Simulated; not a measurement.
# Nb2Te6Mo: from a guess to a relaxed structure

The task: take a trial cell of Nb2Te6Mo to zero force and stress.

Method: DFT PBE, scalar-relativistic, plane waves, PAW.

2 further runs of the same task are left out: 1 that didn't finish, 1 set aside as unsound or not needed. Runs told in other sessions of the task aren't counted.

## Step 1: The structure to begin with

It takes space group R-3 (No. 148, trigonal). The conventional cell has a = 6.268 Å, b = 6.268 Å, c = 23.446 Å, α = 90.00°, β = 90.00°, γ = 120.00°. Nb (site symmetry 3) is surrounded by 6 Te at 2.80 Å. Around Te (site symmetry 1) lie 1 Mo at 2.77 Å and 2 Nb at 2.80 Å. Mo (site symmetry -3) has 6 Te at 2.77 Å in its first shell of neighbours.

As a file:

```xyz
9
Lattice="3.1339 1.8093 7.8153 -3.1339 1.8093 7.8153 0.0000 -3.6187 7.8153" Properties=species:S:1:pos:R:3 pbc="T T T"
Nb    0.0000    0.0000    3.9090
Nb    0.0000    0.0000   19.5368
Te    1.0320    1.7854    9.8726
Te    1.0302   -1.7864    9.8726
Te   -2.0622    0.0011    9.8726
Te   -1.0320   -1.7854   13.5732
Te    2.0622   -0.0011   13.5732
Te   -1.0302    1.7864   13.5732
Mo    0.0000    0.0000   11.7229
```

The start is the relaxed end of an invented cell (made as: elements ordered on the sites of the NbTe2 type, Nb/Mo on Nb (R-3, No. 148)), taken up again for a closer look.

## Step 2: Probe: one point on a coarse mesh

input.yaml reads:

```yaml
crystal:
  lattice:
    - [3.1338832, 1.8093483, 7.8152682]
    - [-3.1338832, 1.8093483, 7.8152682]
    - [0.0, -3.6186966, 7.8152682]
  atoms:
    - { symbol: Nb, position: [0.166726, 0.166726, 0.166726] }
    - { symbol: Nb, position: [0.833274, 0.833274, 0.833274] }
    - { symbol: Te, position: [0.750191, 0.420887, 0.092164] }
    - { symbol: Te, position: [0.420887, 0.092164, 0.750191] }
    - { symbol: Te, position: [0.092164, 0.750191, 0.420887] }
    - { symbol: Te, position: [0.249809, 0.579113, 0.907836] }
    - { symbol: Te, position: [0.907836, 0.249809, 0.579113] }
    - { symbol: Te, position: [0.579113, 0.907836, 0.249809] }
    - { symbol: Mo, position: [0.5, 0.5, 0.5] }
basis:
  ecutwfc: 420
kpoints:
  mp_grid: { grid: [3, 3, 3] }
hamiltonian:
  xc: pbe
scf:
  occupations: { method: gaussian, width: 0.1 }
  lower_state_search: "off"
output:
  forces: true
  stress: true
  eigenvalues: true
```

On the command line:

```console
$ dft run input.yaml --threads 4 --pin off --max-ram 8192MiB --backend cpu --events-out ev --progress --plain --runs-dir out
```

What it wrote:

```text
[... 36 lines left out ...]
SCF 1 converged in 7 iterations: F = -55943.375280 eV  dr2 = 1.54e-8
SCF converged after 7 iterations
Free energy (F): -55943.375280 eV
Harris-Foulkes:  -55943.375280 eV  (|F-HF|=7.08e-9)
Internal energy: -55943.350319 eV  (E = F + TS)
E sigma→0 (E₀):  -55943.362799 eV
Entropy (-TS):   -0.024961 eV (-2.773 meV/atom)
Fermi energy:    10.030769 eV
--- Per-component energies (eV) ---
  E_band       = -2001.916587
  E_kinetic    = 2309.678540
  E_local      = -13371.909907  (includes V_loc(G=0)·N_el)
  E_nonlocal   = -1476.960292
  E_hartree    = 7228.002084
  E_xc         = -1278.657427
  E_vxc        = -1277.647629  (∫ρ·V_xc dr)
  E_paw        = -37324.005732  (= ΣΔE_a)
  E_vpaw       = -2641.077579  (= ΣTr[D̂ρ^β])
  E_aug_tail   = -0.001125  (compensation charges beyond the density's cutoff)
  E_ewald      = -12029.496460
  E_smearing   = -0.024961  (= −TS)
  E_closure    = 0.000000  (closes the sum)
  Σ components = -55943.375280   (vs F -55943.375280, Δ=0.00e0)
--- Forces (eV/Å), atoms counted from 1 ---
  atom   1  Nb     0.00000000    -0.00000000     0.00384021
  atom   2  Nb    -0.00000000     0.00000000    -0.00384021
  atom   3  Te     0.00118944     0.00001587    -0.03620185
  atom   4  Te    -0.00058098    -0.00103802    -0.03620185
  atom   5  Te    -0.00060846     0.00102215    -0.03620185
  atom   6  Te    -0.00118944    -0.00001587     0.03620185
  atom   7  Te     0.00060846    -0.00102215     0.03620185
  atom   8  Te     0.00058098     0.00103802     0.03620185
  atom   9  Mo     0.00000000     0.00000000     0.00000000
  max |Σ_I F_I| component: 1.39e-17 eV/Å
--- Stress (GPa, compression-positive) ---
       -0.324727      -0.000000       0.000000
        0.000000      -0.324727      -0.000000
        0.000000      -0.000000       0.405675
  P = ⅓ Tr σ = -0.0813 GPa (-0.813 kbar)
--- Band table (eV; the first three rows and the last of 6) ---
  k-point 0: bands = ["-50.9056", "-45.2533", "-45.2450", "-26.6894", "-26.6852", "-26.6852", "-26.6796", "-26.6796", "-26.6734", "-26.6722", "-26.6710", "-26.6710", "-26.6707", "-26.6707", "-26.6682", "-26.6357", "-26.6357", "-26.6349", "-26.6295", "-26.6295", "-26.6287", "-26.6249", "-26.6208", "-26.6208", "-26.6202", "-26.6202", "-26.6194", "-26.5997", "-26.5985", "-26.5914", "-26.5914", "-26.5913", "-26.5913", "-25.0341", "-25.0341", "-24.8953", "-21.4010", "-21.4010", "-21.3289", "-21.3289", "-21.2724", "-21.2379", "-2.5096", "-1.6178", "-0.4015", "-0.4015", "-0.3828", "-0.3828", "4.8328", "5.6124", "5.8575", "5.8575", "5.8575", "5.8597", "5.8597", "6.8543", "7.1021", "7.4276", "7.4276", "7.4924", "7.4924", "8.0683", "8.0683", "8.6348", "9.3726", "9.9568", "9.9568", "10.7654", "10.7654", "11.0715", "11.0731", "11.0731", "11.4006", "11.4006", "11.5139", "12.9587", "12.9587", "13.3368", "13.3368"]
  k-point 1: bands = ["-50.9056", "-45.2516", "-45.2468", "-26.6927", "-26.6834", "-26.6819", "-26.6795", "-26.6788", "-26.6779", "-26.6762", "-26.6751", "-26.6704", "-26.6700", "-26.6659", "-26.6654", "-26.6369", "-26.6359", "-26.6344", "-26.6295", "-26.6280", "-26.6279", "-26.6236", "-26.6228", "-26.6217", "-26.6204", "-26.6196", "-26.6195", "-26.5975", "-26.5962", "-26.5934", "-26.5925", "-26.5922", "-26.5911", "-25.0343", "-25.0340", "-24.8952", "-21.4057", "-21.3894", "-21.3413", "-21.3243", "-21.2650", "-21.2451", "-2.0323", "-1.3618", "-0.9217", "-0.7648", "-0.7245", "-0.4027", "4.7146", "5.4522", "5.6523", "5.8019", "5.9838", "6.8429", "6.8945", "6.8996", "7.2564", "7.4354", "7.4588", "7.9319", "8.1785", "8.2172", "8.2725", "8.5082", "8.5872", "9.3511", "9.7082", "9.8188", "10.4233", "10.7341", "11.0900", "11.2418", "11.5510", "11.8250", "11.9145", "12.0350", "12.7097", "13.0254", "13.1323"]
  k-point 2: bands = ["-50.9056", "-45.2516", "-45.2468", "-26.6927", "-26.6834", "-26.6819", "-26.6795", "-26.6788", "-26.6779", "-26.6762", "-26.6751", "-26.6704", "-26.6700", "-26.6659", "-26.6653", "-26.6369", "-26.6359", "-26.6344", "-26.6295", "-26.6280", "-26.6279", "-26.6236", "-26.6228", "-26.6217", "-26.6204", "-26.6195", "-26.6195", "-26.5974", "-26.5963", "-26.5933", "-26.5926", "-26.5923", "-26.5910", "-25.0343", "-25.0340", "-24.8952", "-21.4057", "-21.3894", "-21.3413", "-21.3243", "-21.2650", "-21.2451", "-2.0099", "-1.3932", "-0.8831", "-0.8051", "-0.6995", "-0.4333", "4.7001", "5.5728", "5.7611", "5.7879", "5.9075", "6.8211", "6.9064", "7.1207", "7.2193", "7.4204", "7.4743", "7.9223", "7.9650", "8.1597", "8.1665", "8.4674", "8.5149", "9.2466", "9.8234", "9.9690", "10.4917", "10.5818", "11.1515", "11.2574", "11.5474", "11.7991", "11.9212", "12.1373", "12.7136", "12.9792", "13.0680"]
  k-point 5: bands = ["-50.9056", "-45.2516", "-45.2468", "-26.6927", "-26.6834", "-26.6819", "-26.6795", "-26.6788", "-26.6779", "-26.6762", "-26.6751", "-26.6704", "-26.6700", "-26.6659", "-26.6653", "-26.6369", "-26.6359", "-26.6344", "-26.6296", "-26.6280", "-26.6279", "-26.6236", "-26.6227", "-26.6216", "-26.6205", "-26.6196", "-26.6195", "-26.5973", "-26.5964", "-26.5934", "-26.5926", "-26.5922", "-26.5911", "-25.0343", "-25.0340", "-24.8952", "-21.4057", "-21.3894", "-21.3413", "-21.3243", "-21.2650", "-21.2451", "-1.9608", "-1.4588", "-0.9356", "-0.7501", "-0.7090", "-0.4221", "4.7053", "5.7214", "5.8097", "5.8955", "6.0360", "6.5777", "6.7897", "6.8853", "7.2608", "7.4229", "7.4479", "7.9062", "8.0363", "8.1799", "8.2185", "8.3247", "8.5241", "9.1538", "9.8948", "9.9465", "10.4471", "10.7880", "11.2353", "11.3455", "11.5490", "11.8382", "11.8991", "12.0200", "12.6325", "12.9139", "13.0083"]
```

It took 5.9 s on 4 threads of Arm Neoverse V1, shared host; peak memory 0.9 GiB.

Read-out: pressure -0.1 GPa, largest force 0.04 eV/Å, gap on this mesh none (metal). The coarse relaxation is skipped.

## Step 3: Spin check on a coarse mesh

input.yaml, as its differences from that of step 2:

```diff
@@ -6,4 +6,4 @@
   atoms:
-    - { symbol: Nb, position: [0.166726, 0.166726, 0.166726] }
-    - { symbol: Nb, position: [0.833274, 0.833274, 0.833274] }
+    - { symbol: Nb, position: [0.166726, 0.166726, 0.166726], spin: 1.0 }
+    - { symbol: Nb, position: [0.833274, 0.833274, 0.833274], spin: 1.0 }
     - { symbol: Te, position: [0.750191, 0.420887, 0.092164] }
@@ -14,3 +14,3 @@
     - { symbol: Te, position: [0.579113, 0.907836, 0.249809] }
-    - { symbol: Mo, position: [0.5, 0.5, 0.5] }
+    - { symbol: Mo, position: [0.5, 0.5, 0.5], spin: 1.0 }
 basis:
@@ -28 +28,4 @@
   eigenvalues: true
+  populations: true
+magnetization:
+  spin_polarized: true
```

On the command line:

```console
$ dft run input.yaml --threads 4 --pin off --max-ram 8192MiB --backend cpu --events-out ev --progress --plain --runs-dir out
```

What it wrote:

```text
[... 61 lines left out ...]
SCF 1 converged in 22 iterations: F = -55943.375280 eV  dr2 = 9.83e-11
SCF converged after 22 iterations
Magnetization: -0.0000 μB (68.0000 up, 68.0000 down)
Absolute magnetization: 0.0000 μB (∫|ρ↑−ρ↓|, with the PAW one-centre terms)
Spin contamination: 0.0000 ħ² per cell (⟨S²⟩ above its minimum at these occupations)
Per-site moments (μB) at R_I (Å): [(-5.220036422766342e-6, 1.1553431803824574), (-5.220036422728272e-6, 1.1553431803824565), (1.0329178965777675e-6, 1.1428779408722207), (1.0329178966778396e-6, 1.1428779408722212), (1.0329178964865918e-6, 1.1428779408722212), (1.032917896524955e-6, 1.1428779408722207), (1.032917896416144e-6, 1.1428779408722205), (1.0329178966927167e-6, 1.1428779408722207), (-6.350650369236622e-6, 1.1428779408722205)]
Free energy (F): -55943.375280 eV
Harris-Foulkes:  -55943.375280 eV  (|F-HF|=5.82e-11)
Internal energy: -55943.350319 eV  (E = F + TS)
E sigma→0 (E₀):  -55943.362799 eV
Entropy (-TS):   -0.024961 eV (-2.773 meV/atom)
Fermi energy:    10.030775 eV
--- Per-component energies (eV) ---
  E_band       = -2001.916847
  E_kinetic    = 2309.677322
  E_local      = -13371.905578  (includes V_loc(G=0)·N_el)
  E_nonlocal   = -1476.961163
  E_hartree    = 7227.999302
  E_xc         = -1278.657362
  E_vxc        = -1277.647536  (∫ρ·V_xc dr)
  E_paw        = -37324.005256  (= ΣΔE_a)
  E_vpaw       = -2641.077187  (= ΣTr[D̂ρ^β])
  E_aug_tail   = -0.001125  (compensation charges beyond the density's cutoff)
  E_ewald      = -12029.496460
  E_smearing   = -0.024961  (= −TS)
  E_closure    = -0.000000  (closes the sum)
  Σ components = -55943.375280   (vs F -55943.375280, Δ=0.00e0)
--- Forces (eV/Å), atoms counted from 1 ---
  atom   1  Nb     0.00000000    -0.00000000     0.00383961
  atom   2  Nb    -0.00000000     0.00000000    -0.00383961
  atom   3  Te     0.00119271     0.00002078    -0.03621636
  atom   4  Te    -0.00057836    -0.00104331    -0.03621636
  atom   5  Te    -0.00061435     0.00102253    -0.03621636
  atom   6  Te    -0.00119271    -0.00002078     0.03621636
  atom   7  Te     0.00061435    -0.00102253     0.03621636
  atom   8  Te     0.00057836     0.00104331     0.03621636
  atom   9  Mo     0.00000000     0.00000000    -0.00000000
  max |Σ_I F_I| component: 1.52e-18 eV/Å
--- Stress (GPa, compression-positive) ---
       -0.324623      -0.000000       0.000000
        0.000000      -0.324623      -0.000000
        0.000000      -0.000000       0.405744
  P = ⅓ Tr σ = -0.0812 GPa (-0.812 kbar)
--- Band table (eV; the first three rows and the last of 12) ---
  k-point 0 ↑: bands = ["-50.9056", "-45.2533", "-45.2450", "-26.6894", "-26.6852", "-26.6852", "-26.6796", "-26.6796", "-26.6734", "-26.6723", "-26.6710", "-26.6710", "-26.6707", "-26.6707", "-26.6682", "-26.6357", "-26.6357", "-26.6350", "-26.6295", "-26.6295", "-26.6287", "-26.6249", "-26.6208", "-26.6208", "-26.6202", "-26.6202", "-26.6194", "-26.5997", "-26.5985", "-26.5915", "-26.5915", "-26.5913", "-26.5913", "-25.0341", "-25.0341", "-24.8953", "-21.4010", "-21.4010", "-21.3289", "-21.3289", "-21.2724", "-21.2379", "-2.5096", "-1.6178", "-0.4015", "-0.4015", "-0.3828", "-0.3828", "4.8328", "5.6123", "5.8575", "5.8575", "5.8575", "5.8597", "5.8597", "6.8543", "7.1021", "7.4276", "7.4276", "7.4924", "7.4924", "8.0683", "8.0683", "8.6348", "9.3727", "9.9569", "9.9569", "10.7654", "10.7654", "11.0715", "11.0731", "11.0731", "11.4006", "11.4006", "11.5139", "12.9587", "12.9587", "13.3368", "13.3368", "13.8373", "13.8373", "14.7986", "14.9794", "15.1341"]
  k-point 1 ↑: bands = ["-50.9056", "-45.2515", "-45.2467", "-26.6927", "-26.6834", "-26.6819", "-26.6795", "-26.6788", "-26.6779", "-26.6762", "-26.6751", "-26.6705", "-26.6700", "-26.6660", "-26.6654", "-26.6369", "-26.6359", "-26.6344", "-26.6295", "-26.6280", "-26.6279", "-26.6236", "-26.6228", "-26.6217", "-26.6204", "-26.6196", "-26.6195", "-26.5975", "-26.5962", "-26.5934", "-26.5925", "-26.5922", "-26.5911", "-25.0343", "-25.0340", "-24.8952", "-21.4057", "-21.3893", "-21.3412", "-21.3243", "-21.2650", "-21.2451", "-2.0324", "-1.3618", "-0.9217", "-0.7648", "-0.7245", "-0.4027", "4.7146", "5.4522", "5.6523", "5.8019", "5.9838", "6.8429", "6.8945", "6.8996", "7.2564", "7.4354", "7.4588", "7.9319", "8.1785", "8.2172", "8.2725", "8.5082", "8.5872", "9.3511", "9.7082", "9.8188", "10.4233", "10.7341", "11.0900", "11.2419", "11.5510", "11.8251", "11.9145", "12.0350", "12.7098", "13.0254", "13.1323", "13.7782", "13.8897", "14.3710", "15.0241", "15.7552"]
  k-point 2 ↑: bands = ["-50.9056", "-45.2515", "-45.2467", "-26.6927", "-26.6834", "-26.6819", "-26.6795", "-26.6788", "-26.6779", "-26.6762", "-26.6751", "-26.6705", "-26.6700", "-26.6660", "-26.6654", "-26.6369", "-26.6359", "-26.6344", "-26.6295", "-26.6280", "-26.6280", "-26.6236", "-26.6228", "-26.6217", "-26.6204", "-26.6195", "-26.6195", "-26.5974", "-26.5963", "-26.5933", "-26.5926", "-26.5923", "-26.5911", "-25.0343", "-25.0340", "-24.8952", "-21.4057", "-21.3893", "-21.3412", "-21.3243", "-21.2650", "-21.2451", "-2.0099", "-1.3932", "-0.8831", "-0.8051", "-0.6995", "-0.4333", "4.7001", "5.5728", "5.7611", "5.7879", "5.9075", "6.8211", "6.9064", "7.1207", "7.2193", "7.4204", "7.4743", "7.9223", "7.9650", "8.1597", "8.1665", "8.4674", "8.5149", "9.2466", "9.8234", "9.9690", "10.4917", "10.5818", "11.1515", "11.2574", "11.5474", "11.7991", "11.9212", "12.1373", "12.7136", "12.9792", "13.0680", "13.2513", "13.4992", "15.4014", "15.7635", "15.9590"]
  k-point 5 ↓: bands = ["-50.9056", "-45.2515", "-45.2467", "-26.6927", "-26.6834", "-26.6819", "-26.6795", "-26.6788", "-26.6779", "-26.6762", "-26.6751", "-26.6705", "-26.6700", "-26.6660", "-26.6654", "-26.6369", "-26.6359", "-26.6344", "-26.6296", "-26.6280", "-26.6279", "-26.6236", "-26.6227", "-26.6217", "-26.6205", "-26.6196", "-26.6195", "-26.5973", "-26.5964", "-26.5934", "-26.5926", "-26.5922", "-26.5911", "-25.0343", "-25.0340", "-24.8952", "-21.4057", "-21.3894", "-21.3413", "-21.3243", "-21.2650", "-21.2451", "-1.9608", "-1.4588", "-0.9356", "-0.7501", "-0.7090", "-0.4221", "4.7053", "5.7214", "5.8097", "5.8955", "6.0360", "6.5777", "6.7897", "6.8853", "7.2608", "7.4229", "7.4479", "7.9062", "8.0363", "8.1799", "8.2185", "8.3247", "8.5241", "9.1538", "9.8948", "9.9465", "10.4471", "10.7880", "11.2353", "11.3455", "11.5490", "11.8383", "11.8991", "12.0200", "12.6325", "12.9139", "13.0083", "13.3756", "13.9012", "15.0962", "15.5181", "15.6262"]
--- Löwdin populations: 9 sites ---
  site symbol       q [e]    m [muB]
     0     Nb     12.9677    -0.0000
     1     Nb     12.9677    -0.0000
     2     Te     15.9224     0.0000
     3     Te     15.9224     0.0000
     4     Te     15.9224     0.0000
     5     Te     15.9224     0.0000
     6     Te     15.9224     0.0000
     7     Te     15.9224     0.0000
     8     Mo     14.0037    -0.0000
  spilling = 0.003871 (of n_electrons = 136.000000)
```

Wall time 17 s (4 threads of Arm Neoverse V1, shared host); peak memory 0.97 GiB.

Site by site:

| atom | Löwdin electrons |
| --- | --- |
| Nb1 | 12.97 |
| Nb2 | 12.97 |
| Te3 | 15.92 |
| Te4 | 15.92 |
| Te5 | 15.92 |
| Te6 | 15.92 |
| Te7 | 15.92 |
| Te8 | 15.92 |
| Mo9 | 14.00 |

The Löwdin counts miss 0.53 of the 136 electrons, which the atomic orbitals do not span, so they are no charges.

The same cell is solved with trial moments on Mo and Nb. The largest site moment that stays is 0.00 μB and the cell's total 0.00 μB. The workflow keeps spin only above 0.25 μB on a site, so the next run goes without spin.

[end of part 1 of 2]
